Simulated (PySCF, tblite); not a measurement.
**C₃H₁₁ClGeSi: geometry, infrared bands and NMR shifts**

Aim: predict the infrared bands and NMR shifts of C₃H₁₁ClGeSi (`[CH3][Ge@H]([SiH3])[CH2]CCl`).

Programs: tblite 0.8.0 and PySCF 2.14.0, with density-fitted response routines of our own. Each step states its level of theory. These are calculated values for one molecule in the gas phase, unless marked as measured. Atoms are numbered from 0 throughout.

**1. Starting geometry**

17 atoms, charge 0, multiplicity 1; geometry from: force field or distance geometry start.

Bonds of the start (Å): C0–Ge1 1.94, Ge1–Si2 2.32, Ge1–C3 1.92, C3–C4 1.51, C4–Cl5 1.77, C0–H6 1.12, C0–H7 1.09, C0–H8 1.12, Ge1–H9 1.53, Si2–H10 1.49, Si2–H11 1.48, Si2–H12 1.46, C3–H13 1.12, C3–H14 1.09, C4–H15 1.12, C4–H16 1.13.

**2. Optimising the geometry with GFN2-xTB**

Job settings and geometry (Å):

```
{"job": {"kind": "relax", "xc": "GFN2-xTB", "basis": "xTB"}, "charge": 0, "multiplicity": 1}
C     -0.142200     1.807500     0.565800
Ge    -0.482400     0.273700    -0.575400
Si    -2.474600    -0.664200     0.149500
C      0.937700    -1.018200    -0.587500
C      2.177400    -0.594600     0.170100
Cl     2.905200     0.882600    -0.489200
H     -1.075600     2.314700     0.913000
H      0.399800     1.506800     1.463800
H      0.386900     2.584200    -0.034700
H     -0.689500     0.776500    -2.006400
H     -3.497500    -0.533700    -0.923800
H     -2.944200    -0.063900     1.412900
H     -2.326600    -2.092900     0.417200
H      0.579700    -1.984000    -0.136100
H      1.247400    -1.227200    -1.616200
H      2.048600    -0.552900     1.277200
H      2.942900    -1.402300    -0.010000
```

The run is started by

```sh
OMP_NUM_THREADS=1 python probes_run.py task.json out
```

One launch serves the whole session: the jobs run in the order shown.

Log:

```text
step      E/eV     max force
  0    -550.08804    1.922
  1    -550.24080    0.795
  2    -550.29852    0.724
  3    -550.32707    0.607
  4    -550.35718    0.344
  5    -550.36782    0.301
  6    -550.37545    0.193
  7    -550.38146    0.257
  8    -550.38737    0.210
  9    -550.39203    0.174
 10    -550.39556    0.137
 11    -550.39847    0.168
 12    -550.40080    0.159
 13    -550.40238    0.078
 14    -550.40338    0.080
 15    -550.40412    0.077
 16    -550.40487    0.095
 17    -550.40567    0.083
 18    -550.40640    0.067
 19    -550.40701    0.068
 20    -550.40754    0.067
 21    -550.40802    0.060
 22    -550.40848    0.052
 23    -550.40890    0.056
 24    -550.40929    0.056
 25    -550.40966    0.057
 26    -550.41003    0.049
 27    -550.41043    0.054
 28    -550.41092    0.060
 29    -550.41153    0.074
 30    -550.41222    0.074
 31    -550.41289    0.071
 32    -550.41358    0.069
 33    -550.41445    0.085
 34    -550.41576    0.120
 35    -550.41779    0.146
 36    -550.42081    0.150
 37    -550.42517    0.152
 38    -550.43041    0.168
 39    -550.43441    0.169
 40    -550.43401    0.273
 41    -550.43691    0.236
 42    -550.43927    0.093
 43    -550.44068    0.081
 44    -550.44402    0.151
 45    -550.44594    0.115
 46    -550.44824    0.108
 47    -550.44983    0.122
 48    -550.45160    0.122
 49    -550.45318    0.103
 50    -550.45471    0.105
 51    -550.45657    0.108
 52    -550.45876    0.113
 53    -550.46192    0.157
 54    -550.46537    0.137
 55    -550.46798    0.101
 56    -550.46942    0.084
 57    -550.47040    0.082
 58    -550.47152    0.104
 59    -550.47318    0.111
 60    -550.47603    0.090
 61    -550.47727    0.091
 62    -550.47904    0.103
 63    -550.48132    0.110
 64    -550.48431    0.141
 65    -550.48706    0.127
 66    -550.48888    0.103
 67    -550.49004    0.077
 68    -550.49111    0.088
 69    -550.49239    0.111
 70    -550.49356    0.075
 71    -550.49414    0.053
 72    -550.49442    0.049
 73    -550.49467    0.046
 74    -550.49500    0.043
 75    -550.49537    0.057
 76    -550.49568    0.044
 77    -550.49589    0.029
 78    -550.49601    0.029
 79    -550.49610    0.024
 80    -550.49619    0.021
 81    -550.49630    0.029
 82    -550.49644    0.028
 83    -550.49659    0.031
 84    -550.49673    0.027
 85    -550.49687    0.034
 86    -550.49702    0.036
 87    -550.49717    0.035
 88    -550.49730    0.030
 89    -550.49744    0.031
 90    -550.49758    0.037
 91    -550.49773    0.031
 92    -550.49784    0.025
 93    -550.49791    0.026
 94    -550.49799    0.023
 95    -550.49808    0.025
 96    -550.49819    0.023
 97    -550.49827    0.019
 98    -550.49832    0.018
 99    -550.49837    0.016
100    -550.49842    0.013
101    -550.49846    0.013
102    -550.49849    0.012
103    -550.49851    0.011
104    -550.49853    0.009
```

Step by step: (not every step is listed)

```tsv
step	energy from step 0 (eV)	largest force (eV/Å)
0	0.0000	1.9220
1	-0.1528	0.7945
2	-0.2105	0.7244
3	-0.2390	0.6065
4	-0.2691	0.3440
5	-0.2798	0.3015
6	-0.2874	0.1927
7	-0.2934	0.2567
8	-0.2993	0.2097
17	-0.3176	0.0830
26	-0.3220	0.0486
35	-0.3297	0.1459
44	-0.3560	0.1514
53	-0.3739	0.1574
62	-0.3910	0.1026
71	-0.4061	0.0528
80	-0.4081	0.0207
89	-0.4094	0.0309
98	-0.4103	0.0184
99	-0.4103	0.0158
100	-0.4104	0.0135
101	-0.4104	0.0127
102	-0.4104	0.0124
103	-0.4105	0.0109
104	-0.4105	0.0091
```

Close pairs (by a distance rule), those that changed most:

```tsv
bond	before (Å)	after (Å)	change (Å)
Ge1–C3	1.920	2.008	+0.088
C0–Ge1	1.942	1.983	+0.041
Ge1–Si2	2.318	2.355	+0.036
C4–H16	1.127	1.091	-0.036
C3–H13	1.125	1.093	-0.032
C0–H6	1.118	1.087	-0.031
C0–H8	1.115	1.086	-0.029
Si2–H10	1.488	1.462	-0.026
```

The end geometry stands in the next job.

**3. Harmonic vibrations with GFN2-xTB**

Job settings and geometry (Å):

```
{"job": {"kind": "ir", "xc": "GFN2-xTB", "basis": "xTB"}, "charge": 0, "multiplicity": 1}
C     -0.114220     1.759162     0.829944
Ge    -0.523176     0.286710    -0.433052
Si    -2.612595    -0.731479    -0.056542
C      0.938417    -1.082683    -0.289716
C      2.311990    -0.474595    -0.135680
Cl     2.580127     0.721087    -1.422128
H     -0.869804     2.537694     0.763798
H     -0.102562     1.393172     1.854509
H      0.849888     2.212489     0.618024
H     -0.424757     0.875763    -1.827893
H     -3.525908    -0.511451    -1.176686
H     -3.241927    -0.195590     1.151221
H     -2.462997    -2.176355     0.129520
H      0.755616    -1.731949     0.569956
H      0.918551    -1.716663    -1.177758
H      2.405311     0.060097     0.809232
H      3.111050    -1.213379    -0.216658
```

Log:

```text
mode    cm-1     km/mol
  1      19.9      0.04
  2      44.9      0.96
  3      77.6      1.40
  4      95.3      2.63
  5     125.1      0.96
  6     127.4      2.97
  7     158.4      2.45
  8     205.3      5.78
  9     342.1      1.10
 10     376.7      3.98
 11     454.1     32.49
 12     465.1     31.68
 13     533.9     21.28
 14     575.4     54.25
 15     582.9     25.70
 16     640.3    166.47
 17     673.9    116.11
 18     761.3    596.19
 19     781.0     74.20
 20     787.8    112.71
 21     791.9    149.32
 22     797.3    155.33
 23     827.5     29.56
 24     915.7      6.70
 25    1049.0      3.23
 26    1101.6      2.80
 27    1156.3     22.80
 28    1259.0      9.55
 29    1268.3     12.79
 30    1328.2      5.31
 31    1446.5      1.20
 32    1461.9      0.56
 33    1468.9      0.19
 34    1474.2      1.37
 35    1884.8    437.47
 36    2243.0    254.64
 37    2252.8    290.70
 38    2265.3    321.15
 39    2943.8     47.43
 40    2956.3     17.91
 41    2968.9     17.56
 42    2979.3     14.86
 43    3001.7     29.74
 44    3016.6     28.68
 45    3022.8     24.35
```

The strongest bands and the atoms that carry them (share of the mass-weighted mode):

```tsv
cm⁻¹	km/mol	atoms
640	166.5	H9 65 %
761	596.2	H8 23 %, H6 16 %, H10 12 %, H12 12 %
792	149.3	H12 38 %, H11 38 %
797	155.3	H9 18 %, H12 12 %
1885	437.5	H9 99 %
2243	254.6	H12 96 %
2253	290.7	H11 95 %
2265	321.1	H10 95 %
```

**4. Nuclear shieldings: PBE0/pcSseg-1**

The job, as its differences from that of step 3:

```diff
@@ -1,2 +1,2 @@
-{"job": {"kind": "ir", "xc": "GFN2-xTB", "basis": "xTB"}, "charge": 0, "multiplicity": 1}
+{"job": {"kind": "nmr", "xc": "PBE0", "basis": "pcSseg-1"}, "charge": 0, "multiplicity": 1}
 C     -0.114220     1.759162     0.829944
```

Method: GIAO PBE0/pcSseg-1 NMR shielding, non-relativistic, gas phase.

Log:

```text
coarse grid: 62880 points
cycle   1  E = -2946.6105918435  dE = -4.744e-01  |g| = 9.104e-01  |ddm| = 3.674e+00
cycle   2  E = -2946.5830374921  dE =  2.755e-02  |g| = 9.357e-01  |ddm| = 1.010e+00
cycle   3  E = -2946.6850137344  dE = -1.020e-01  |g| = 8.621e-02  |ddm| = 6.268e-01
cycle   4  E = -2946.6862756716  dE = -1.262e-03  |g| = 2.295e-02  |ddm| = 9.580e-02
cycle   5  E = -2946.6864153359  dE = -1.397e-04  |g| = 5.314e-03  |ddm| = 2.959e-02
cycle   6  E = -2946.6864213126  dE = -5.977e-06  |g| = 1.649e-03  |ddm| = 5.873e-03
final grid: 129432 points
cycle   7  E = -2946.6864066968  dE =  2.760e-07  |g| = 2.135e-03  |ddm| = 4.838e-03
cycle   8  E = -2946.6864056263  dE =  1.071e-06  |g| = 2.975e-03  |ddm| = 4.438e-03
cycle   9  E = -2946.6864078516  dE = -2.225e-06  |g| = 1.732e-04  |ddm| = 2.639e-03
cycle  10  E = -2946.6864078595  dE = -7.899e-09  |g| = 3.435e-05  |ddm| = 2.389e-04
cycle  11  E = -2946.6864078597  dE = -1.801e-10  |g| = 4.311e-06  |ddm| = 2.677e-05
converged SCF energy = -2946.6864078597

GIAO shielding tensors (ppm)
atom      isotropic    diamagn.    paramagn.     s11        s22        s33       span
  0 C      192.891     250.996     -58.105    189.606    193.673    195.394      5.788
  1 Ge    1508.158    2757.649   -1249.491   1409.051   1510.956   1604.467    195.416
  2 Si     461.451     879.967    -418.516    450.192    454.096    480.064     29.871
  3 C      163.735     251.213     -87.478    143.014    162.733    185.458     42.444
  4 C      138.309     246.938    -108.629    107.888    138.200    168.840     60.952
  5 Cl     849.090    1147.461    -298.370    686.633    808.376   1052.261    365.628
  6 H       31.359      29.775       1.584     25.775     27.966     40.336     14.561
  7 H       31.593      31.285       0.308     26.901     28.106     39.773     12.872
  8 H       30.868      30.592       0.276     23.914     30.398     38.292     14.378
  9 H       27.070      30.366      -3.296     19.843     23.847     37.521     17.677
 10 H       28.176      28.035       0.141     24.060     25.628     34.839     10.779
 11 H       28.321      28.221       0.099     24.074     26.528     34.360     10.286
 12 H       28.361      28.381      -0.020     23.964     26.845     34.273     10.309
 13 H       30.579      32.390      -1.811     24.293     29.501     37.944     13.652
 14 H       30.118      31.502      -1.385     24.873     29.109     36.370     11.498
 15 H       28.149      30.445      -2.296     24.260     26.816     33.371      9.110
 16 H       27.681      28.099      -0.419     20.907     26.813     35.322     14.416
```

It took 80 s on 1 thread of Arm Neoverse N1, shared host; peak memory 1 GiB.

The references, computed at this level on geometries of the same kind, shield at (ppm): ¹H TMS 31.72, ¹³C TMS 186.9, ²⁹Si TMS 349.2, ⁷³Ge GeMe4 1331, ³⁵Cl HCl 950. Their shielding less the atom's gives the shift. The references are single molecules in the gas phase. Atoms listed in one row are averaged.

```tsv
atoms	environment	σ (ppm)	δ (ppm)
C4	sp3 CH2 bonded to Cl	138.3	48.6
C3	sp3 CH2 bonded to Ge	163.7	23.2
C0	methyl carbon bonded to Ge	192.9	-6.0
H9	hydrogen on a germanium bonded to 2 C, Si	27.07	4.65
H16	hydrogen on an sp3 CH2 bonded to Cl	27.68	4.04
H15	hydrogen on an sp3 CH2 bonded to Cl	28.15	3.57
H10, H11, H12	hydrogen on a silicon bonded to Ge	28.29	3.43
H14	hydrogen on an sp3 CH2 bonded to Ge	30.12	1.60
H13	hydrogen on an sp3 CH2 bonded to Ge	30.58	1.14
H6, H7, H8	hydrogen on a methyl carbon bonded to Ge	31.27	0.44
Ge1	germanium bonded to 2 C, Si, H	1508	-177
Si2	silicon bonded to Ge, 3 H	461.5	-112.3
Cl5	chlorine bonded to C	849	101
```

Charges from the same density, by scheme (e):

```tsv
atoms	Mulliken	IAO	Hirshfeld	ESP fit
C0	-0.53	-0.67	-0.21	-0.39
Ge1	0.08	0.50	0.27	0.32
Si2	0.39	0.29	0.21	0.13
C3	-0.48	-0.49	-0.16	-0.01
C4	-0.18	-0.23	-0.03	-0.28
Cl5	-0.17	-0.11	-0.05	-0.15
```

Mayer bond orders: C0–Ge1 1.01, Ge1–Si2 0.91, Ge1–C3 0.91, C3–C4 1.03, C4–Cl5 0.97.

Orbitals, density, ELF and potential are computed afterwards from the orbital file.

Frontier orbitals at PBE0/pcSseg-1, with the share of their density that lies nearest to each atom:

```tsv
orbital	energy (eV)	lies on
HOMO	-8.04	Ge1 24 %; Si2 24 %; C3 11 %
LUMO	0.19	Si2 17 %; Ge1 16 %; H10, H11, H12 about 11 % each
```

ELF in a plane through or near 6 of the atoms.

Ten even steps from ' ' (0.00) to '@' (1.00):
```
                                                        
                                                        
                                                        
                            --**##--                    
                  ..##%%##--##@@@@@@::                  
                  ==@@@@@@####@@@@%%..                  
                    ##@@@@::::**++..                    
                      ::++**%%##--..    ::====..        
                ::..    ::****++==::::--**%%%%--        
            ..==####--  ::--....==##**==##@@%%--        
            --++::::##++####::::**@@::==----++..        
          ##@@@@::--@@--::##++--**##..##**  ::..        
        ::@@@@@@%%**##::--++::..::==++::::--::..        
        ..@@@@@@==  ==####==      ++@@@@@@%%::          
          ..==::    --****--      ++@@@@@@%%::          
                      ::::        ::##%%%%==            
                                                        
                                                        
                                                        
                                                        
```
The map spans 12.2 Å across and 10.5 Å up, centred on the molecule. Atoms in the plane (x, y in Å): C0 (0.1, 1.9), Si2 (2.6, -0.7), C3 (-0.9, -1.1), C4 (-2.3, -0.5), H8 (-0.9, 2.3), H16 (-3.1, -1.3).

On the surface of density 0.002 e/bohr³ the electrostatic potential runs from -0.74 V near Cl5 to 1.01 V near Si2.

**5. Results**

```
                                                              quantity                                         value
                             strongest single infrared mode (GFN2-xTB)                          761 cm⁻¹, 596 km/mol
                                          zero-point energy (GFN2-xTB)                                 76.8 kcal/mol
                                ¹³C shifts against TMS (PBE0/pcSseg-1)                          48.6, 23.2, -6.0 ppm
¹H shifts against TMS (PBE0/pcSseg-1, means over atoms taken as alike)  4.65, 4.04, 3.57, 3.43, 1.60, 1.14, 0.44 ppm
                             ⁷³Ge shifts against GeMe4 (PBE0/pcSseg-1)                                      -177 ppm
                               ²⁹Si shifts against TMS (PBE0/pcSseg-1)                                    -112.3 ppm
                               ³⁵Cl shifts against HCl (PBE0/pcSseg-1)                                       101 ppm
                                 surface potential, least and greatest                            -0.74 V and 1.01 V
```

In words: The optimisation took 104 steps and gained 0.410 eV; among the close pairs (by a distance rule), Ge1–C3 changed most, from 1.920 to 2.008 Å. No mode is imaginary among the 45: a minimum at this level. The strongest single mode, at 761 cm⁻¹, is spread over several atoms, H8, H6, H10, H12 among them. Unscaled tight-binding wavenumbers are off by several per cent, some by more. Its intensities can rank the bands wrongly. At PBE0/pcSseg-1: The largest span, 366 ppm, is at Cl5, where the paramagnetic term is -298 ppm. Spin-orbit coupling is left out, which matters for shieldings and couplings at and beside the heavy atoms.
